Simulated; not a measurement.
# ZnRhO3: one candidate of a structure search

Aim: relax a trial structure of ZnRhO3 and see where it ends.

Computed with an electronic-structure code (DFT PBE, scalar-relativistic, plane waves, PAW, unless a step's input says otherwise).

## (1) The starting structure

The structure is cubic, space group Pm-3m (No. 221). Conventional cell: a = 3.739 Å, b = 3.739 Å, c = 3.739 Å, α = 90.00°, β = 90.00°, γ = 90.00°. Around Zn (site symmetry m-3m) lie 12 O at 2.64 Å. Rh (site symmetry m-3m) is surrounded by 6 O at 1.87 Å. Around O (site symmetry 4/mmm) lie 2 Rh at 1.87 Å and 4 Zn at 2.64 Å.

Structure file:

```cif
data_structure
_symmetry_space_group_name_H-M 'Pm-3m'
_symmetry_Int_Tables_number 221
_cell_length_a 3.7393
_cell_length_b 3.7393
_cell_length_c 3.7393
_cell_angle_alpha 90.000
_cell_angle_beta 90.000
_cell_angle_gamma 90.000
_cell_volume 52.28
loop_
_atom_site_label
_atom_site_type_symbol
_atom_site_symmetry_multiplicity
_atom_site_Wyckoff_symbol
_atom_site_fract_x
_atom_site_fract_y
_atom_site_fract_z
_atom_site_occupancy
Zn1 Zn 1 b 0.50000 0.50000 0.50000 1
Rh1 Rh 1 a 0.00000 0.00000 0.00000 1
O1 O 3 d 0.50000 0.00000 0.00000 1
```

Recipe of the guess: perovskite family, tilts a0a0a0 (Pm-3m, No. 221). Lengths come from tabulated atomic sizes and are only a guess.

## (2) The guess as it stands, on a coarse mesh

File input.yaml:

```yaml
crystal:
  lattice:
    - [3.73927306, 0.0, 0.0]
    - [0.0, 3.73927306, 0.0]
    - [0.0, 0.0, 3.73927306]
  atoms:
    - { symbol: Zn, position: [0.5, 0.5, 0.5] }
    - { symbol: Rh, position: [0.0, 0.0, 0.0], spin: 1.0 }
    - { symbol: O, position: [0.5, 0.0, 0.0] }
    - { symbol: O, position: [0.0, 0.5, 0.0] }
    - { symbol: O, position: [0.0, 0.0, 0.5] }
basis:
  ecutwfc: 420
kpoints:
  mp_grid: { grid: [6, 6, 6] }
hamiltonian:
  xc: pbe
scf:
  occupations: { method: gaussian, width: 0.1 }
  lower_state_search: "off"
output:
  forces: true
  stress: true
  eigenvalues: true
  populations: true
magnetization:
  spin_polarized: true
```

On the command line:

```bash
> dft run input.yaml --threads 1 --pin off --max-ram 2048MiB --backend cpu --events-out ev --progress --plain --runs-dir out
```

Output, cut to the lines that bear on the results:

```text
Warning: RAYON_NUM_THREADS=1 ignored (pool sized by the plan → 1); use --threads N
[...]
Pseudopotentials: kind: paw
Pseudopotential: Zn, paw, valence charge 12, recommended cutoff 420 eV (normal), Zn.paw
Pseudopotential: Rh, paw, valence charge 17, recommended cutoff 420 eV (normal), Rh.paw
Pseudopotential: O, paw, valence charge 6, recommended cutoff 420 eV (normal), O.paw
Functional definition: PBE
[...]
Crystal: 5 atoms, lattice volume = 52.283 Å³
Basis set: ecut = 420 eV, 1021 PW (Γ), exchange–correlation on 50×50×50 points (8 copies of the dense FFT grid, shifted against one another)
Bands: 29, of which v1, the nominal top of the filled ones, is band 24 counted from 1 (23 counted from 0)
Symmetry: 48 space group operations
Space group: Pm-3m (ITA 221), of the structure as read, at distance tolerance 3.7e-5 Å
Magnetic group: BNS 221.92 (UNI 1594), of the structure as read, at distance tolerance 3.7e-5 Å
k-points: 20 of 216
[...]
Starting moments: Σ|m| = 1 μB on 1 of 5 sites
[...]
SCF iter   1: F=—  HF=-11420.294130 eV  |F-HF|=—  |Δ(HF+E_count)|=         —  Δρ=9.39e-2 (↑9.39e-2 ↓6.63e-2)  dr2=1.39e1  dr2_m=1.73e-1  M=0.637 μB ∫|m|=0.725 μB  β_m=0.30  ethr=3.10e-3  ⟨swp⟩=5.2  Hψ=4453  notcnv=0
[...]
spin=Collinear: Kerker preconditioning applied to the charge; magnetization (m = ρ↑ − ρ↓) channel mixes plain (no charge-response kernel on spin).
[...]
spin-set hold released at iteration 10 (site moments contracting): the magnetisation degrees of freedom join the quasi-Newton model from the next iteration; the mixer history was flushed
[...]
WARN: the starting moments were not kept: the SCF closed with an absolute magnetisation of 2.6e-6 μB, where they sum to 1 μB in size (1 site). That is at most 0.1 of that sum. Measured as dr2_m measures the in/out step, that magnetisation stands 1.1e-12 eV from none, at or under the [...]
SCF converged after 19 iterations
Magnetization: -0.0000 μB (23.5000 up, 23.5000 down)
Absolute magnetization: 0.0000 μB (∫|ρ↑−ρ↓|, with the PAW one-centre terms)
Spin contamination: 0.0000 ħ² per cell (⟨S²⟩ above its minimum at these occupations)
Per-site moments (μB) at R_I (Å): [(-3.082384910123923e-7, 1.090676951691596), (-3.8721643256040824e-7, 0.771225068625), (3.1352701113342816e-7, 0.771225068625), (3.1352701119455165e-7, 0.771225068625), (3.135270108646794e-7, 0.771225068625)]
Free energy (F): -11417.943279 eV
[...]
E sigma→0 (E₀):  -11417.937386 eV
Entropy (-TS):   -0.011786 eV (-2.357 meV/atom)
Fermi energy:    11.798885 eV
[...]
--- Forces (eV/Å), atoms counted from 1 ---
  atom   1  Zn     0.00000000    -0.00000000    -0.00000000
  atom   2  Rh    -0.00000000     0.00000000    -0.00000000
  atom   3  O      0.00000000    -0.00000000     0.00000000
  atom   4  O      0.00000000     0.00000000     0.00000000
  atom   5  O      0.00000000    -0.00000000     0.00000000
[...]
--- Stress (GPa, compression-positive) ---
       22.576267       0.000000       0.000000
        0.000000      22.576267       0.000000
        0.000000       0.000000      22.576267
  P = ⅓ Tr σ = 22.5763 GPa (225.763 kbar)
--- Band table (eV; the first three rows and the last of 40) ---
[... band rows left out ...]
[...]
--- Löwdin populations: 5 sites ---
  site symbol       q [e]    m [muB]
     0     Zn     10.8713    -0.0000
     1     Rh     15.5849    -0.0000
     2      O      6.7587     0.0000
     3      O      6.7587     0.0000
     4      O      6.7587     0.0000
  spilling = 0.005698 (of n_electrons = 47.000000)
```

It took 3.8 s on 1 thread of Intel Xeon 6975P-C (Granite Rapids), shared host; peak memory 0.38 GiB.

Per atom:

| atom | Löwdin electrons |
| --- | --- |
| Zn1 | 10.87 |
| Rh2 | 15.58 |
| O3 | 6.76 |
| O4 | 6.76 |
| O5 | 6.76 |

The Löwdin counts miss 0.27 of the 47 electrons, which the atomic orbitals do not span, so they are no charges.

The probe gives pressure 22.6 GPa, largest force 0.00 eV/Å, gap on this mesh none (metal). A cheap, loose relaxation comes first.

## (3) Rough relaxation on the coarse mesh

input.yaml, as its differences from that of step 2:

```diff
@@ -27 +27,6 @@
   spin_polarized: true
+relax:
+  adjacent_minimum: "off"
+  f_tol: 0.04
+  max_steps: 70
+  cell: { stress_tol: 0.4 }
```

On the command line:

```bash
> dft run input.yaml --threads 1 --pin off --max-ram 2048MiB --backend cpu --events-out ev --progress --plain --runs-dir out
```

Output:

```text
Warning: RAYON_NUM_THREADS=1 ignored (pool sized by the plan → 1); use --threads N
Engine: dft, x86_64-unknown-linux-gnu
[... 5 set-up lines as earlier in the session ...]
  parameter kappa = 0.804
  parameter beta = 0.06672455060314922
  exchange = pbe_x(kappa = kappa, mu = beta*pi^2/3)
  correlation = pbe_c(beta = beta)
Crystal: 5 atoms, lattice volume = 52.283 Å³
Basis set: ecut = 420 eV, 1021 PW (Γ), exchange–correlation on 50×50×50 points (8 copies of the dense FFT grid, shifted against one another)
Bands: 29, of which v1, the nominal top of the filled ones, is band 24 counted from 1 (23 counted from 0)
[... 2 set-up lines as earlier in the session ...]
Magnetic group: BNS 221.92 (UNI 1594), of the structure as read, at distance tolerance 3.7e-5 Å
k-points: 20 of 216
Non-local potential: Zn, projectors of the file, l = 0: 2, l = 1: 2, l = 2: 3, l = 3: 1
Non-local potential: Rh, projectors of the file, l = 0: 3, l = 1: 2, l = 2: 2, l = 3: 1
Non-local potential: O, projectors of the file, l = 0: 2, l = 1: 2, l = 2: 1
PAW form: soft (Blöchl's): semilocal exchange-correlation on the pseudo side does not see the compensation charge
PAW one-centre angular grid: Zn, 590 points (default); XC on 64 Gauss nodes
PAW one-centre angular grid: Rh, 590 points (default); XC on 64 Gauss nodes
PAW one-centre angular grid: O, 110 points (default); XC on 64 Gauss nodes
Initial density: superposition of atomic densities (chi_scale 0.1, normalization cell, long waves kept (reshape's long-wave potential 0.02 eV rms))
Starting moments: Σ|m| = 1 μB on 1 of 5 sites
Initial wavefunctions: pseudopotential atomic-orbital guess
Functional: x = pbe(κ = 0.804, μ = 0.2195149727645171), c = pbe(β = 0.06672455060314922)
SCF iter   1: F=—  HF=-11420.294130 eV  |F-HF|=—  |Δ(HF+E_count)|=         —  Δρ=9.39e-2 (↑9.39e-2 ↓6.63e-2)  dr2=1.39e1  dr2_m=1.73e-1  M=0.637 μB ∫|m|=0.725 μB  β_m=0.30  ethr=3.10e-3  ⟨swp⟩=5.2  Hψ=4453  notcnv=0
preconditioner: auto → Kerker (q_TF=auto, 2.680 Å⁻¹)  [metal: Δε(μ)=0.035 eV  Ē_g=12.377 eV  σ=0.100 eV  W_gap=0.20  n_scr=18 (ndim 8)  ℏωp=32.1 eV  f_vac=0.000  D(μ)=4.89/eV (n_scr^D=56)]
spin=Collinear: Kerker preconditioning applied to the charge; magnetization (m = ρ↑ − ρ↓) channel mixes plain (no charge-response kernel on spin).
SCF iter   2: F=—  HF=-11418.349051 eV  |F-HF|=—  |Δ(HF+E_count)|=    1.95e0  Δρ=4.63e-2 (↑4.63e-2 ↓3.91e-2)  dr2=1.64e0  dr2_m=9.48e-2  M=0.629 μB ∫|m|=0.670 μB  β_m=0.30  ethr=3.10e-3  ⟨swp⟩=2.0  Hψ=2326  notcnv=0  defer=29
SCF iter   3: F=—  HF=-11418.042618 eV  |F-HF|=—  |Δ(HF+E_count)|=   3.06e-1  Δρ=2.79e-2 (↑2.68e-2 ↓2.79e-2)  dr2=4.06e-1  dr2_m=7.50e-2  M=0.536 μB ∫|m|=0.582 μB  β_m=0.30  ethr=3.10e-3  ⟨swp⟩=2.0  Hψ=1540  notcnv=0  defer=28
SCF iter   4: F=—  HF=-11417.892780 eV  |F-HF|=—  |Δ(HF+E_count)|=   1.50e-1  Δρ=1.61e-2 (↑9.36e-3 ↓1.61e-2)  dr2=3.72e-2  dr2_m=7.09e-2  M=0.426 μB ∫|m|=0.464 μB  β_m=0.30  ethr=8.64e-4  ⟨swp⟩=2.1  Hψ=2063  notcnv=0  defer=30
SCF iter   5: F=—  HF=-11417.907172 eV  |F-HF|=—  |Δ(HF+E_count)|=   1.44e-2  Δρ=1.08e-2 (↑9.94e-3 ↓1.08e-2)  dr2=3.68e-3  dr2_m=4.92e-2  M=0.362 μB ∫|m|=0.402 μB  β_m=0.30  ethr=7.92e-5  ⟨swp⟩=2.1  Hψ=1994  notcnv=0  defer=29
SCF iter   6: F=—  HF=-11417.921262 eV  |F-HF|=—  |Δ(HF+E_count)|=   1.41e-2  Δρ=9.13e-3 (↑9.13e-3 ↓8.72e-3)  dr2=8.13e-4  dr2_m=3.77e-2  M=0.300 μB ∫|m|=0.339 μB  β_m=0.30  ethr=7.83e-6  ⟨swp⟩=2.2  Hψ=1984  notcnv=0  defer=29
SCF iter   7: F=—  HF=-11417.927768 eV  |F-HF|=—  |Δ(HF+E_count)|=   6.51e-3  Δρ=7.90e-3 (↑7.90e-3 ↓7.58e-3)  dr2=3.20e-4  dr2_m=2.86e-2  M=0.250 μB ∫|m|=0.287 μB  β_m=0.30  ethr=1.73e-6  ⟨swp⟩=2.0  Hψ=1824  notcnv=0  defer=29
SCF iter   8: F=—  HF=-11417.932145 eV  |F-HF|=—  |Δ(HF+E_count)|=   4.38e-3  Δρ=6.68e-3 (↑6.68e-3 ↓6.53e-3)  dr2=3.39e-5  dr2_m=2.09e-2  M=0.213 μB ∫|m|=0.246 μB  β_m=0.30  ethr=6.80e-7  ⟨swp⟩=2.0  Hψ=1771  notcnv=0  defer=29
SCF iter   9: F=—  HF=-11417.935321 eV  |F-HF|=—  |Δ(HF+E_count)|=   3.18e-3  Δρ=5.68e-3 (↑5.52e-3 ↓5.68e-3)  dr2=4.79e-5  dr2_m=1.50e-2  M=0.183 μB ∫|m|=0.213 μB  β_m=0.30  ethr=7.21e-8  ⟨swp⟩=2.1  Hψ=2008  notcnv=0  defer=29
SCF iter  10: F=—  HF=-11417.937662 eV  |F-HF|=—  |Δ(HF+E_count)|=   2.34e-3  Δρ=4.71e-3 (↑4.71e-3 ↓4.67e-3)  dr2=1.03e-5  dr2_m=1.06e-2  M=0.160 μB ∫|m|=0.186 μB  β_m=0.30  ethr=7.21e-8  ⟨swp⟩=2.0  Hψ=2089  notcnv=0  defer=29
Mixer restart at iter 10: flushing history
spin-set hold released at iteration 10 (site moments contracting): the magnetisation degrees of freedom join the quasi-Newton model from the next iteration; the mixer history was flushed
SCF iter  11: F=—  HF=-11417.939313 eV  |F-HF|=—  |Δ(HF+E_count)|=   1.65e-3  Δρ=3.98e-3 (↑3.95e-3 ↓3.98e-3)  dr2=1.50e-5  dr2_m=7.54e-3  M=0.140 μB ∫|m|=0.163 μB  β_m=0.41  ethr=2.20e-8  ⟨swp⟩=2.0  Hψ=2095  notcnv=0  defer=29
SCF iter  12: F=—  HF=-11417.943027 eV  |F-HF|=—  |Δ(HF+E_count)|=   3.71e-3  Δρ=1.76e-3 (↑1.76e-3 ↓1.59e-3)  dr2=4.45e-5  dr2_m=1.34e-3  M=0.068 μB ∫|m|=0.079 μB  β_m=0.60  ethr=2.20e-8  ⟨swp⟩=3.1  Hψ=2743  notcnv=0  defer=29
SCF iter  13: F=—  HF=-11417.943941 eV  |F-HF|=—  |Δ(HF+E_count)|=   9.15e-4  Δρ=3.42e-4 (↑3.42e-4 ↓3.27e-4)  dr2=1.62e-6  dr2_m=5.30e-5  M=0.014 μB ∫|m|=0.018 μB  β_m=0.80  ethr=2.20e-8  ⟨swp⟩=3.1  Hψ=2681  notcnv=0  defer=29
SCF iter  14: F=—  HF=-11417.943277 eV  |F-HF|=—  |Δ(HF+E_count)|=   6.65e-4  Δρ=1.46e-4 (↑1.01e-4 ↓1.46e-4)  dr2=5.21e-6  dr2_m=5.50e-6  M=0.003 μB ∫|m|=0.005 μB  β_m=0.87  ethr=3.45e-9  ⟨swp⟩=3.3  Hψ=2809  notcnv=0  defer=29
SCF iter  15: F=—  HF=-11417.943280 eV  |F-HF|=—  |Δ(HF+E_count)|=   3.61e-6  Δρ=6.61e-5 (↑4.51e-5 ↓6.61e-5)  dr2=3.21e-6  dr2_m=4.15e-7  M=-0.000 μB ∫|m|=0.001 μB  β_m=0.72  ethr=3.45e-9  ⟨swp⟩=2.5  Hψ=2186  notcnv=0  defer=27
SCF iter  16: F=—  HF=-11417.943279 eV  |F-HF|=—  |Δ(HF+E_count)|=   1.81e-6  Δρ=2.42e-5 (↑2.42e-5 ↓1.33e-5)  dr2=1.76e-7  dr2_m=1.20e-7  M=-0.001 μB ∫|m|=0.001 μB  β_m=0.78  ethr=3.45e-9  ⟨swp⟩=2.1  Hψ=1825  notcnv=0  defer=27
iter 17 did not close the SCF: its close was put off for a magnetic moment that had not settled (scf_convergence_deferred on its scf_iter line)
SCF iter  17: F=-11417.943279 eV  HF=-11417.943279 eV  |F-HF|=9.69e-9  |Δ(HF+E_count)|=   6.79e-8  Δρ=6.14e-6 (↑3.00e-6 ↓6.14e-6)  dr2=1.52e-8  dr2_m=6.37e-9  M=0.000 μB ∫|m|=0.000 μB  β_m=0.85  ethr=2.13e-10  ⟨swp⟩=7.2  Hψ=4203  notcnv=0
iter 18 did not close the SCF: its close was put off for a magnetic moment that had not settled (scf_convergence_deferred on its scf_iter line)
SCF iter  18: F=-11417.943279 eV  HF=-11417.943279 eV  |F-HF|=9.64e-11  |Δ(HF+E_count)|=   1.82e-9  Δρ=1.10e-6 (↑5.56e-7 ↓1.10e-6)  dr2=2.96e-10  dr2_m=2.47e-10  M=-0.000 μB ∫|m|=0.000 μB  β_m=0.91  ethr=3.24e-11  ⟨swp⟩=1.7  Hψ=2936  notcnv=0
SCF iter  19: F=-11417.943279 eV  HF=-11417.943279 eV  |F-HF|=3.64e-12  |Δ(HF+E_count)|=  2.38e-10  Δρ=1.69e-7 (↑1.69e-7 ↓1.52e-7)  dr2=1.34e-11  dr2_m=5.36e-12  M=-0.000 μB ∫|m|=0.000 μB  ethr=1.00e-12  ⟨swp⟩=1.0  Hψ=3132  notcnv=0
WARN: the starting moments were not kept: the SCF closed with an absolute magnetisation of 2.6e-6 μB, where they sum to 1 μB in size (1 site). That is at most 0.1 of that sum. Measured as dr2_m measures the in/out step, that magnetisation stands 1.1e-12 eV from none, at or under the dr2_threshold of 1.0e-7 eV: it is no larger than a step whose dr2_m would equal this threshold. The system may hold no moment; this SCF shows only that its start led to no more than that. To try another start: raise the starting moments (crystal.atoms[].spin, magnetization.per_species, magnetization.initial_magnetization, or on a non-collinear deck that types none of these the spinor_matrix: blocks that start its atoms; where the total moment is fixed, keep their sum and leave initial_magnetization as it is; typed ones take the place of any that the run laid by itself, positive ones on a crystal's lanthanoids without a Hubbard term where scf.initial_density.shell_occupations: [] is typed) or, if the notice of its spin-set hold's release reads "site moments contracting" or "site moments show no strong build", lengthen the hold (scf.mixing.spin_hold: { on: { confirm: 4 } }). Each may lead to a state that holds a moment. A second SCF, from the converged charge density, with the starting moments and any scf.initial_density.shell_occupations laid on it anew, would have followed, and was not run: the deck does not ask for one (magnetization.retry_lost_moments is false, the default). To let it run, set magnetization.retry_lost_moments: true and run the deck again, where that key's refused combinations let it; where memory then withholds it, that run's warning says so.
SCF 1 converged in 19 iterations: F = -11417.943279 eV  dr2 = 1.34e-11
relax step   1: F+E_penalty+E_count = -11417.94327857 eV  Δ(F+E_penalty+E_count) = +0.000e0 eV  max|allowed force component| = 3.860e-29 eV/Å  Δτ_max = 0.0000 Å  P = +22.576 GPa  Ω = 52.283 Å³  (19 SCF iters, dr2 threshold 1.00e-7 eV, accepted)
[... from here on, the SCF cycles and remarks between the steps are left out ...]
relax step   2: F+E_penalty+E_count = -11418.24910446 eV  Δ(F+E_penalty+E_count) = -3.058e-1 eV  max|allowed force component| = 1.281e-29 eV/Å  Δτ_max = 0.0000 Å  P = +4.193 GPa  Ω = 56.350 Å³  energy of the carried Pulay correction = -1.999e-2 eV  (11 SCF iters, dr2 threshold 5.00e-7 eV, accepted)
relax step   3: F+E_penalty+E_count = -11418.25921700 eV  Δ(F+E_penalty+E_count) = -1.011e-2 eV  max|allowed force component| = 4.013e-29 eV/Å  Δτ_max = 0.0000 Å  P = +0.549 GPa  Ω = 57.368 Å³  energy of the carried Pulay correction = -2.476e-2 eV  (10 SCF iters, dr2 threshold 5.00e-7 eV, accepted)
relax step   4: F+E_penalty+E_count = -11418.25876727 eV  Δ(F+E_penalty+E_count) = +4.497e-4 eV  max|allowed force component| = 3.950e-29 eV/Å  Δτ_max = 0.0000 Å  P = +0.018 GPa  Ω = 57.524 Å³  energy of the carried Pulay correction = -2.548e-2 eV  (8 SCF iters, dr2 threshold 5.00e-7 eV, accepted)
relax step   5: F+E_penalty+E_count = -11418.30025381 eV  Δ(F+E_penalty+E_count) = -4.149e-2 eV  max|allowed force component| = 3.408e-29 eV/Å  Δτ_max = 0.0000 Å  P = +1.064 GPa  Ω = 57.524 Å³  stress off target by 1.06e0 GPa  SCF on the basis re-selected at this cell (its energy is not comparable with the rows above)  (8 SCF iters)
relax step   6: F+E_penalty+E_count = -11418.29993497 eV  Δ(F+E_penalty+E_count) = +3.188e-4 eV  max|allowed force component| = 7.563e-30 eV/Å  Δτ_max = 0.0000 Å  P = +0.085 GPa  Ω = 57.839 Å³  energy of the carried Pulay correction = -1.442e-3 eV  (9 SCF iters, dr2 threshold 5.00e-7 eV, accepted)
relax step   7: F+E_penalty+E_count = -11418.30112440 eV  Δ(F+E_penalty+E_count) = -1.189e-3 eV  max|allowed force component| = 9.834e-30 eV/Å  Δτ_max = 0.0000 Å  P = +0.095 GPa  Ω = 57.839 Å³  stress off target by 9.53e-2 GPa  SCF on the basis re-selected at this cell (its energy is not comparable with the rows above)  (4 SCF iters)
basis re-selected at this cell: Δ(F+E_penalty+E_count) = -1.189e-3 eV, ΔP = +0.011 GPa vs the last step (what re-selecting the basis moved, of the pressure what is left beyond the Pulay correction that the steps carried, after the strain that the cell walked since its last selection, with what the two solves' SCF thresholds leave and, on support functions, any second-order correction that the steps lacked; it is no measure of the basis error at this ecutwfc). This SCF's stress stands 9.53e-2 GPa from its target on what of the cell is left free (relax.cell.stress_tol is 4.00e-1 GPa) and its largest allowed force component is 9.83e-30 eV/Å (relax.f_tol is 4.00e-2 eV/Å): within both
SCF converged after 4 iterations
Magnetization: -0.0000 μB (23.5000 up, 23.5000 down)
Absolute magnetization: 0.0000 μB (∫|ρ↑−ρ↓|, with the PAW one-centre terms)
Spin contamination: 0.0000 ħ² per cell (⟨S²⟩ above its minimum at these occupations)
Per-site moments (μB) at R_I (Å): [(5.107021412909771e-7, 1.1280191033302065), (-7.018401410116062e-6, 0.7976299572727579), (-1.5870112637591148e-6, 0.7976299572727579), (-1.5870112638038242e-6, 0.7976299572727579), (-1.5870112637767452e-6, 0.7976299572727579)]
Free energy (F): -11418.301124 eV
Harris-Foulkes:  -11418.301124 eV  (|F-HF|=5.60e-10)
Internal energy: -11418.287092 eV  (E = F + TS)
E sigma→0 (E₀):  -11418.294108 eV
Entropy (-TS):   -0.014033 eV (-2.807 meV/atom)
Fermi energy:    9.920764 eV
--- Per-component energies (eV) ---
  E_band       = -234.484392
  E_kinetic    = 1219.886768
  E_local      = -4834.564855  (includes V_loc(G=0)·N_el)
  E_nonlocal   = 1116.988561
  E_hartree    = 1824.797718
  E_xc         = -573.996627
  E_vxc        = -604.518329  (∫ρ·V_xc dr)
  E_paw        = -5892.518270  (= ΣΔE_a)
  E_vpaw       = -781.879107  (= ΣTr[D̂ρ^β])
  E_aug_tail   = 0.007535  (compensation charges beyond the density's cutoff)
  E_ewald      = -4278.887921
  E_smearing   = -0.014033  (= −TS)
  E_closure    = -0.000000  (closes the sum)
  Σ components = -11418.301124   (vs F -11418.301124, Δ=0.00e0)
--- Forces (eV/Å), atoms counted from 1 ---
  atom   1  Zn     0.00000000     0.00000000     0.00000000
  atom   2  Rh     0.00000000    -0.00000000     0.00000000
  atom   3  O     -0.00000000     0.00000000     0.00000000
  atom   4  O     -0.00000000    -0.00000000    -0.00000000
  atom   5  O      0.00000000     0.00000000    -0.00000000
  max |Σ_I F_I| component: 4.73e-30 eV/Å
--- Stress (GPa, compression-positive) ---
        0.095291       0.000000       0.000000
        0.000000       0.095291       0.000000
        0.000000       0.000000       0.095291
  P = ⅓ Tr σ = 0.0953 GPa (0.953 kbar)
--- Band table (eV; the first three rows and the last of 40) ---
  k-point 0 ↑: bands = ["-70.0846", "-37.9491", "-37.9491", "-37.9491", "-9.1842", "-8.1276", "-8.1276", "3.7146", "3.7146", "3.7420", "3.7420", "3.7420", "5.1727", "5.1727", "5.1727", "7.0486", "7.0486", "7.0486", "7.8017", "7.8017", "7.8017", "7.9002", "7.9002", "7.9002", "8.9234", "9.5099", "9.5099", "19.3772", "19.3772"]
[... 3 lines left out ...]
--- Relaxed structure (5 steps of the walk, 5 accepted, 2 SCFs on fresh bases) ---
  F+E_penalty+E_count = -11418.30112440 eV   max|allowed force component| = 9.834e-30 eV/Å   (the final SCF, on the basis selected at the relaxed cell)
  cell:  # Å, volume = 57.8392 Å³
    - [3.867296762534583, -2.8888949165808534e-34, -1.9259299443872363e-34]
    - [9.62964972193618e-35, 3.867296762534583, -9.62964972193618e-35]
    - [1.348150961071065e-33, -3.209883240645393e-35, 3.867296762534583]
  atoms:
    - { symbol: Zn, position: [0.5, 0.5, 0.5] }
    - { symbol: Rh, position: [1.716848804110264e-35, -2.950833882486482e-37, 1.716848804108632e-36] }
    - { symbol: O, position: [0.5, -3.9165613344081e-36, 1.07303050253374e-37] }
    - { symbol: O, position: [-8.584244020593078e-36, 0.5, 1.07303050253374e-37] }
    - { symbol: O, position: [-8.584244020579276e-36, 6.679614878443156e-36, 0.5] }
--- Löwdin populations: 5 sites ---
  site symbol       q [e]    m [muB]
     0     Zn     10.8814     0.0000
     1     Rh     15.6140    -0.0000
     2      O      6.7483    -0.0000
     3      O      6.7483    -0.0000
     4      O      6.7483    -0.0000
  spilling = 0.005527 (of n_electrons = 47.000000)
```

Run time: 20 s. Hardware: 1 thread of Intel Xeon 6975P-C (Granite Rapids), shared host; peak memory 0.41 GiB.

Relaxation path:

| step | energy from step 1 (eV/cell) | largest force component (eV/Å) | pressure (GPa) | volume (Å³) |
| --- | --- | --- | --- | --- |
| 1 | 0.0000 | 0.0000 | 22.58 | 52.28 |
| 2 | -0.3058 | 0.0000 | 4.19 | 56.35 |
| 3 | -0.3159 | 0.0000 | 0.55 | 57.37 |
| 4 | -0.3155 | 0.0000 | 0.02 | 57.52 |
| 5 | -0.3570 | 0.0000 | 1.06 | 57.52 |
| 6 | -0.3567 | 0.0000 | 0.08 | 57.84 |
| 7 | -0.3578 | 0.0000 | 0.10 | 57.84 |

Step 1 is the start. Steps 5, 7 each repeat the geometry before them on a plane-wave basis chosen anew, so the energy can jump there without any move.

|  | before | after | change |
| --- | --- | --- | --- |
| a (Å) | 3.739 | 3.867 | +3.4 % |
| b (Å) | 3.739 | 3.867 | +3.4 % |
| c (Å) | 3.739 | 3.867 | +3.4 % |
| volume (Å³/atom) | 10.46 | 11.57 | +10.6 % |
| shortest distance (Å) | 1.870 | 1.934 | +3.4 % |
| space group (0.01 Å) | Pm-3m | Pm-3m | same |

The run keeps the 48 symmetry operations of the start, so it could not have lowered the symmetry.

Site by site:

| atom | Löwdin electrons |
| --- | --- |
| Zn1 | 10.88 |
| Rh2 | 15.61 |
| O3 | 6.75 |
| O4 | 6.75 |
| O5 | 6.75 |

The Löwdin counts miss 0.26 of the 47 electrons, which the atomic orbitals do not span, so they are no charges.

[end of part 1 of 2]
